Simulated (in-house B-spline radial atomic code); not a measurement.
# Pt⁷⁶⁺: other nuclei and constants

Thought experiments on Pt⁷⁶⁺: change the nuclear charge and the speed of light, one thing at a time, and follow the levels.

Program: in-house B-spline radial atomic code version 1. Level of theory: Dirac-Hartree-Fock, average of configuration, Fermi nucleus, basis-set limit. These are calculated values, not measurements, unless marked.

## (1) The system

| Quantity | Value |
| --- | --- |
| element | platinum (Z = 78) |
| charge | +76 |
| electrons | 2 |
| configuration | 1s2 |
| Hamiltonian | Dirac-Coulomb |
| nucleus | Fermi, rms radius 5.427 fm |

The run's settings:

```ini
Z = 78
electrons = 2.0
configuration = 1s2
hamiltonian = dirac
method = hf
spin_polarised = False
nucleus = fermi
rms_radius = 5.427
mass_number = 195
atomic_mass = 194.964794325
speed_of_light = 137.035999084
```

This reference run was done before. Its total energy is -6618.413478 hartree (electron-nucleus part -14699.5808, recoil term 0.01862248), and its levels are (the highest eight at most):

```
orbital  occupation  energy (eV)  <r> (bohr)
  1s1/2           2     -89288.9     0.01706
```

## (2) Speed of light × 1.02

Changes to the settings of step 1:

```diff
@@ -10,2 +10,2 @@
 atomic_mass = 194.964794325
-speed_of_light = 137.035999084
+speed_of_light = 139.77671906568
```

Results of the run (chosen fields of its result record, rounded):

```text
status: converged
scf [iteration, energy, orbital gradient]:
  - [1, -6590.47550786, 3.05]
  - [2, -6591.22546084, 0.00985]
  - [3, -6591.22546427, 0.00494]
  - [4, -6591.22546513, 0.00248]
  - [5, -6591.22546542, 9.52e-06]
  - [6, -6591.22546542, 2.27e-08]
energy [hartree]: {"total": -6591.22546542, "kinetic": 7920.94436939, "nuclear": -14567.6104644, "coulomb": 110.881259181, "exact_exchange": -55.4406295906}
orbitals [hartree, bohr; first row names the columns]:
  - ["name", "occ", "eps", "<r>"]
  - ["1s1/2", 2.0, -3267.8924179, 0.017155]
sum_r [bohr^k]: {"-1": 186.7968, "1": 0.03431097, "2": 0.0008102108}
energy_minus_base [hartree]: 27.1880123
```

Run time: 0.03 s. Hardware: 1 thread, shared host.

energy_minus_base is the energy less that of the reference run.

## (3) Speed of light × 0.98

Changes to the settings of step 2:

```diff
@@ -10,2 +10,2 @@
 atomic_mass = 194.964794325
-speed_of_light = 139.77671906568
+speed_of_light = 134.29527910232
```

From the record:

```text
status: converged
scf [iteration, energy, orbital gradient]:
  - [1, -6647.0075075, 3.08]
  - [2, -6647.79416597, 0.01]
  - [3, -6647.79416952, 0.00502]
  - [4, -6647.79417041, 0.00252]
  - [5, -6647.79417071, 9.31e-06]
  - [6, -6647.79417071, 2.22e-08]
energy [hartree]: {"total": -6647.79417071, "kinetic": 8139.60106479, "nuclear": -14843.57979, "coulomb": 112.369109043, "exact_exchange": -56.1845545214}
orbitals [hartree, bohr; first row names the columns]:
  - ["name", "occ", "eps", "<r>"]
  - ["1s1/2", 2.0, -3295.8048081, 0.016955]
sum_r [bohr^k]: {"-1": 190.3398, "1": 0.03391038, "2": 0.0007939629}
energy_minus_base [hartree]: -29.380693
```

Wall time 0.03 s (1 thread, shared host).

## (4) Speed of light × 2

Changes to the settings of step 3:

```diff
@@ -10,2 +10,2 @@
 atomic_mass = 194.964794325
-speed_of_light = 134.29527910232
+speed_of_light = 274.071998168
```

From the record:

```text
status: converged
scf [iteration, energy, orbital gradient]:
  - [1, -6160.99539207, 2.74]
  - [2, -6161.50064588, 0.00896]
  - [3, -6161.50064809, 0.0045]
  - [4, -6161.50064865, 0.00226]
  - [5, -6161.50064884, 1.03e-05]
  - [6, -6161.50064884, 1.98e-08]
energy [hartree]: {"total": -6161.50064884, "kinetic": 6424.07146733, "nuclear": -12635.6095595, "coulomb": 100.074886761, "exact_exchange": -50.0374433804}
orbitals [hartree, bohr; first row names the columns]:
  - ["name", "occ", "eps", "<r>"]
  - ["1s1/2", 2.0, -3055.7316027, 0.018797]
sum_r [bohr^k]: {"-1": 162.0047, "1": 0.03759399, "2": 0.00094941}
energy_minus_base [hartree]: 456.912829
```

It took 0.04 s on 1 thread, shared host.

## (5) Speed of light × 100

Changes to the settings of step 4:

```diff
@@ -10,2 +10,2 @@
 atomic_mass = 194.964794325
-speed_of_light = 274.071998168
+speed_of_light = 13703.5999084
```

From the record:

```text
status: converged
scf [iteration, energy, orbital gradient]:
  - [1, -6034.45709478, 2.47]
  - [2, -6034.90187186, 0.00833]
  - [3, -6034.90187368, 0.00418]
  - [4, -6034.90187414, 0.0021]
  - [5, -6034.9018743, 1.02e-05]
energy [hartree]: {"total": -6034.9018743, "kinetic": 6033.9902043, "nuclear": -12117.4162495, "coulomb": 97.0483417423, "exact_exchange": -48.5241708711}
orbitals [hartree, bohr; first row names the columns]:
  - ["name", "occ", "eps", "<r>"]
  - ["1s1/2", 2.0, -2993.1888517, 0.019325]
sum_r [bohr^k]: {"-1": 155.358, "1": 0.03865024, "2": 0.000996486}
energy_minus_base [hartree]: 583.511603
```

Wall time 0.03 s (1 thread, shared host).

## (6) Nuclear charge +0.1

Changes to the settings of step 5:

```diff
@@ -1,2 +1,2 @@
-Z = 78
+Z = 78.1
 electrons = 2.0
@@ -10,2 +10,2 @@
 atomic_mass = 194.964794325
-speed_of_light = 13703.5999084
+speed_of_light = 137.035999084
```

From the record:

```text
status: converged
scf [iteration, energy, orbital gradient]:
  - [1, -6636.50805715, 3.07]
  - [2, -6637.27687056, 0.00994]
  - [3, -6637.27687404, 0.00499]
  - [4, -6637.27687492, 0.0025]
  - [5, -6637.27687521, 9.39e-06]
  - [6, -6637.27687521, 2.21e-08]
energy [hartree]: {"total": -6637.27687521, "kinetic": 8053.03896822, "nuclear": -14746.2087489, "coulomb": 111.785810937, "exact_exchange": -55.8929054683}
orbitals [hartree, bohr; first row names the columns]:
  - ["name", "occ", "eps", "<r>"]
  - ["1s1/2", 2.0, -3290.6919849, 0.01703]
sum_r [bohr^k]: {"-1": 188.847, "1": 0.03406087, "2": 0.0007997638}
energy_minus_base [hartree]: -18.8633975
```

It took 0.03 s on 1 thread, shared host.

## (7) Nuclear charge +0.5

Changes to the settings of step 6:

```diff
@@ -1,2 +1,2 @@
-Z = 78.1
+Z = 78.5
 electrons = 2.0
```

From the record:

```text
status: converged
scf [iteration, energy, orbital gradient]:
  - [1, -6712.31296688, 3.09]
  - [2, -6713.08713512, 0.00998]
  - [3, -6713.08713859, 0.005]
  - [4, -6713.08713946, 0.00251]
  - [5, -6713.08713975, 9.34e-06]
  - [6, -6713.08713975, 2.19e-08]
energy [hartree]: {"total": -6713.08713975, "kinetic": 8164.56390582, "nuclear": -14933.928118, "coulomb": 112.554144923, "exact_exchange": -56.2770724617}
orbitals [hartree, bohr; first row names the columns]:
  - ["name", "occ", "eps", "<r>"]
  - ["1s1/2", 2.0, -3328.4050336, 0.016918]
sum_r [bohr^k]: {"-1": 190.2774, "1": 0.03383522, "2": 0.0007895284}
energy_minus_base [hartree]: -94.6736621
```

Wall time 0.03 s (1 thread, shared host).

## (8) The shifts

All values are changes from the reference run; energy changes under 2e-04 eV count as noise.

| change | Δ total energy (eV) | Δ 1s1/2 level (eV) |
| --- | --- | --- |
| speed of light × 1.02 | +739.8 | +365.1 |
| speed of light × 0.98 | -799.5 | -394.5 |
| speed of light × 2 | +1.243e+04 | +6138 |
| speed of light × 100 | +1.588e+04 | +7840 |
| nuclear charge +0.1 | -513.3 | -255.3 |
| nuclear charge +0.5 | -2576 | -1282 |

What this shows: The largest shift, +1.588e+04 eV, belongs to the run "speed of light × 100". With the speed of light a hundred times larger relativity all but vanishes, so that run measures the relativistic lowering of the energy: 15878 eV. Adding 0.1 to the nuclear charge changes the energy by -18.863 hartree; 0.1 times the Hellmann-Feynman slope (electron-nucleus energy over Z) gives -18.846 hartree to first order.
